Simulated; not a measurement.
# Ge2Sb2O: properties of a relaxed candidate, part 2 of 2

The task, for Ge2Sb2O: compute bands, density of states and charges.

DFT PBE, scalar-relativistic, plane waves, PAW. The steps go on from the part before.

## Step 3: Variant: occupations.method fermi_dirac, occupations.width 0.025

input.yaml

```yaml
crystal:
  lattice:
    - [3.4019451364, 0.0, 0.0]
    - [0.0, 3.4019451364, 0.0]
    - [0.0, 0.0, 9.0188371432]
  atoms:
    - { symbol: Ge, position: [0.5, 0.5, 0.220415187] }
    - { symbol: Ge, position: [0.5, 0.5, 0.779584813] }
    - { symbol: Sb, position: [0.0, 0.0, 0.0] }
    - { symbol: Sb, position: [0.0, 0.0, 0.5] }
    - { symbol: O, position: [0.5, 0.5, 0.5] }
basis:
  ecutwfc: 420
kpoints:
  mp_grid: { grid: [12, 12, 4] }
hamiltonian:
  xc: pbe
scf:
  occupations: { method: fermi_dirac, width: 0.025 }
output:
  forces: true
  eigenvalues: true
  stress: true
```

Command:

```console
> dft run input.yaml --threads 1 --pin off --max-ram 2560MiB --backend cpu --events-out ev --progress --plain --runs-dir out
```

What it wrote:

```text
Warning: RAYON_NUM_THREADS=1 ignored (pool sized by the plan → 1); use --threads N
Engine: dft, x86_64-unknown-linux-gnu
Pseudopotentials: kind: paw
Pseudopotential: Ge, paw, valence charge 14, recommended cutoff 420 eV (normal), Ge.paw
Pseudopotential: Sb, paw, valence charge 15, recommended cutoff 420 eV (normal), Sb.paw
Pseudopotential: O, paw, valence charge 6, recommended cutoff 420 eV (normal), O.paw
Functional definition: PBE
  parameter kappa = 0.804
  parameter beta = 0.06672455060314922
  exchange = pbe_x(kappa = kappa, mu = beta*pi^2/3)
  correlation = pbe_c(beta = beta)
Crystal: 5 atoms, lattice volume = 104.377 Å³
Basis set: ecut = 420 eV, 2043 PW (Γ), exchange–correlation on 48×48×128 points (8 copies of the dense FFT grid, shifted against one another)
Bands: 39, of which v1, the nominal top of the filled ones, is band 32 counted from 1 (31 counted from 0)
Symmetry: 16 space group operations
Space group: P4/mmm (ITA 123), of the structure as read, at distance tolerance 4.7e-5 Å
k-points: 84 of 576
Non-local potential: Ge, projectors of the file, l = 0: 2, l = 1: 2, l = 2: 3, l = 3: 1
Non-local potential: Sb, projectors of the file, l = 0: 2, l = 1: 2, l = 2: 2, l = 3: 2
Non-local potential: O, projectors of the file, l = 0: 2, l = 1: 2, l = 2: 1
PAW form: soft (Blöchl's): semilocal exchange-correlation on the pseudo side does not see the compensation charge
PAW one-centre angular grid: Ge, 590 points (default); XC on 64 Gauss nodes
PAW one-centre angular grid: Sb, 590 points (default); XC on 64 Gauss nodes
PAW one-centre angular grid: O, 110 points (default); XC on 64 Gauss nodes
Initial density: superposition of atomic densities (neutral atoms: chi_scale 0, normalization atom), corrected by the library's trained network
Initial wavefunctions: pseudopotential atomic-orbital guess
Functional: x = pbe(κ = 0.804, μ = 0.2195149727645171), c = pbe(β = 0.06672455060314922)
SCF iter   1: F=—  HF=-22123.384233 eV  |F-HF|=—  |Δ(HF+E_count)|=         —  Δρ=6.66e-3  dr2=3.33e-1  ethr=1.77e-3  ⟨swp⟩=6.7  Hψ=13150  notcnv=0  defer=2
preconditioner: auto → Kerker (q_TF=auto, 2.515 Å⁻¹)  [metal: Δε(μ)=0.012 eV  Ē_g=7.734 eV  σ=0.025 eV  W_gap=0.11  n_scr=26 (ndim 8)  ℏωp=17.0 eV  f_vac=0.000  D(μ)=1.56/eV (n_scr^D=4)]
SCF iter   2: F=—  HF=-22123.365370 eV  |F-HF|=—  |Δ(HF+E_count)|=   1.89e-2  Δρ=3.67e-3  dr2=1.61e-1  ethr=5.20e-4  ⟨swp⟩=1.1  Hψ=3962  notcnv=0  defer=29
SCF iter   3: F=—  HF=-22123.349309 eV  |F-HF|=—  |Δ(HF+E_count)|=   1.61e-2  Δρ=1.32e-3  dr2=8.34e-3  ethr=2.52e-4  ⟨swp⟩=2.0  Hψ=3774  notcnv=0  defer=64
SCF iter   4: F=—  HF=-22123.347990 eV  |F-HF|=—  |Δ(HF+E_count)|=   1.32e-3  Δρ=5.60e-4  dr2=6.21e-4  ethr=1.30e-5  ⟨swp⟩=2.0  Hψ=5139  notcnv=0  defer=126
SCF iter   5: F=—  HF=-22123.347820 eV  |F-HF|=—  |Δ(HF+E_count)|=   1.70e-4  Δρ=2.40e-4  dr2=7.84e-5  ethr=9.71e-7  ⟨swp⟩=2.0  Hψ=4861  notcnv=0  defer=125
SCF iter   6: F=—  HF=-22123.347794 eV  |F-HF|=—  |Δ(HF+E_count)|=   2.68e-5  Δρ=1.02e-4  dr2=2.08e-5  ethr=1.22e-7  ⟨swp⟩=2.0  Hψ=4324  notcnv=0  defer=125
SCF iter   7: F=—  HF=-22123.347790 eV  |F-HF|=—  |Δ(HF+E_count)|=   3.25e-6  Δρ=2.06e-5  dr2=8.50e-7  ethr=3.25e-8  ⟨swp⟩=2.2  Hψ=4511  notcnv=0  defer=125
SCF iter   8: F=-22123.347790 eV  HF=-22123.347790 eV  |F-HF|=3.24e-9  |Δ(HF+E_count)|=   1.50e-7  Δρ=5.79e-6  dr2=5.21e-8  ethr=1.56e-10  ⟨swp⟩=9.6  Hψ=14660  notcnv=0
SCF 1 converged in 8 iterations: F = -22123.347790 eV  dr2 = 5.21e-8
SCF converged after 8 iterations
Free energy (F): -22123.347790 eV
Harris-Foulkes:  -22123.347790 eV  (|F-HF|=3.24e-9)
Internal energy: -22123.343842 eV  (E = F + TS)
E sigma→0 (E₀):  -22123.345816 eV
Entropy (-TS):   -0.003949 eV (-0.790 meV/atom)
Fermi energy:    10.457372 eV
--- Per-component energies (eV) ---
  E_band       = -568.657044
  E_kinetic    = 804.001858
  E_local      = -7702.073010  (includes V_loc(G=0)·N_el)
  E_nonlocal   = 1597.909868
  E_hartree    = 3385.530331
  E_xc         = -500.577718
  E_vxc        = -413.682521  (∫ρ·V_xc dr)
  E_paw        = -13334.828204  (= ΣΔE_a)
  E_vpaw       = -1625.873690  (= ΣTr[D̂ρ^β])
  E_aug_tail   = 0.002928  (compensation charges beyond the density's cutoff)
  E_ewald      = -6373.309894
  E_smearing   = -0.003949  (= −TS)
  E_closure    = -0.000000  (closes the sum)
  Σ components = -22123.347790   (vs F -22123.347790, Δ=0.00e0)
--- Forces (eV/Å), atoms counted from 1 ---
  atom   1  Ge    -0.00000000     0.00000000     0.00695032
  atom   2  Ge    -0.00000000     0.00000000    -0.00695032
  atom   3  Sb    -0.00000000     0.00000000     0.00000000
  atom   4  Sb     0.00000000     0.00000000     0.00000000
  atom   5  O      0.00000000     0.00000000     0.00000000
  max |Σ_I F_I| component: 1.73e-18 eV/Å
--- Stress (GPa, compression-positive) ---
        0.010526       0.000000       0.000000
        0.000000       0.010526       0.000000
        0.000000       0.000000      -0.026269
  P = ⅓ Tr σ = -0.0017 GPa (-0.017 kbar)
--- Band table (eV; the first three rows and the last of 84) ---
  k-point 0: bands = ["-19.3774", "-19.2860", "-19.1453", "-19.1453", "-19.1245", "-18.7763", "-18.7158", "-18.7108", "-18.7005", "-18.7005", "-14.4831", "-14.4780", "-14.4643", "-14.4643", "-14.4627", "-14.4627", "-14.4554", "-14.4553", "-14.4289", "-14.4287", "-8.9003", "-1.8394", "0.3960", "1.6916", "4.3451", "4.9222", "5.4379", "5.4379", "9.9358", "10.9683", "10.9683", "11.6667", "12.1052", "13.1531", "13.1531", "15.1096", "15.1096", "15.1620", "15.9309"]
  k-point 1: bands = ["-19.3774", "-19.2860", "-19.1453", "-19.1453", "-19.1246", "-18.7763", "-18.7159", "-18.7108", "-18.7005", "-18.7005", "-14.4824", "-14.4788", "-14.4642", "-14.4642", "-14.4628", "-14.4628", "-14.4554", "-14.4553", "-14.4289", "-14.4287", "-8.9002", "-1.8624", "0.4721", "1.8511", "3.3685", "5.4384", "5.4384", "5.9925", "9.6727", "10.8233", "10.9516", "10.9516", "13.0817", "13.1776", "13.1776", "15.2550", "15.2768", "15.2769", "15.3214"]
  k-point 2: bands = ["-19.3774", "-19.2860", "-19.1453", "-19.1453", "-19.1246", "-18.7763", "-18.7159", "-18.7108", "-18.7005", "-18.7005", "-14.4807", "-14.4805", "-14.4641", "-14.4641", "-14.4629", "-14.4629", "-14.4554", "-14.4553", "-14.4289", "-14.4287", "-8.9002", "-1.8843", "0.5448", "2.3071", "2.5214", "5.4386", "5.4386", "6.7790", "9.1482", "10.5359", "10.9354", "10.9354", "13.2009", "13.2009", "13.9325", "14.5271", "15.4510", "15.5730", "15.5730"]
  k-point 83: bands = ["-19.3630", "-19.2814", "-19.1618", "-19.1618", "-19.0733", "-18.7503", "-18.7187", "-18.7187", "-18.6808", "-18.6786", "-14.4722", "-14.4722", "-14.4701", "-14.4701", "-14.4667", "-14.4660", "-14.4462", "-14.4459", "-14.4157", "-14.4157", "-8.0251", "2.7255", "2.9459", "3.1805", "3.1805", "3.2768", "4.2257", "6.0190", "6.0190", "6.5204", "8.8996", "8.8996", "9.9002", "10.2864", "11.0405", "11.0405", "11.8013", "12.6332", "14.0832"]
```

Run time: 11 s. Hardware: 1 thread of Intel Xeon 6975P-C (Granite Rapids), shared host; peak memory 0.56 GiB.

| run | ending | energy change | pressure (GPa) | gap (eV) | force (eV/Å) | cycles | time |
| --- | --- | --- | --- | --- | --- | --- | --- |
| step 2 | converged | 0 | 0.0 | 0.00 | 0.00 | 8 | 62 s |
| variant | converged | 0.0 meV/atom (σ→0) | 0.0 | 0.00 | 0.01 | 8 | 11 s |

Changing the smearing leaves the energy as it was (0.0 meV/atom).

## Step 4: What came out

The summary covers parts 1 to 2.

| quantity | value |
| --- | --- |
| gap | none (metal) |
| states at the Fermi level | 2.32 per eV per cell |
| Bader charges | Ge +0.18, Sb -0.06 to +0.92, O -1.22 e |

In words: It comes out metallic. Of the projected weight within 0.25 eV of the Fermi level, the largest part is Ge 4p (43 %) and Sb 5p (41 %). Bader charges reach 1.2 e, so charge transfer in this metal is strong. These runs have no spin-orbit coupling; with Sb it would split and shift bands.
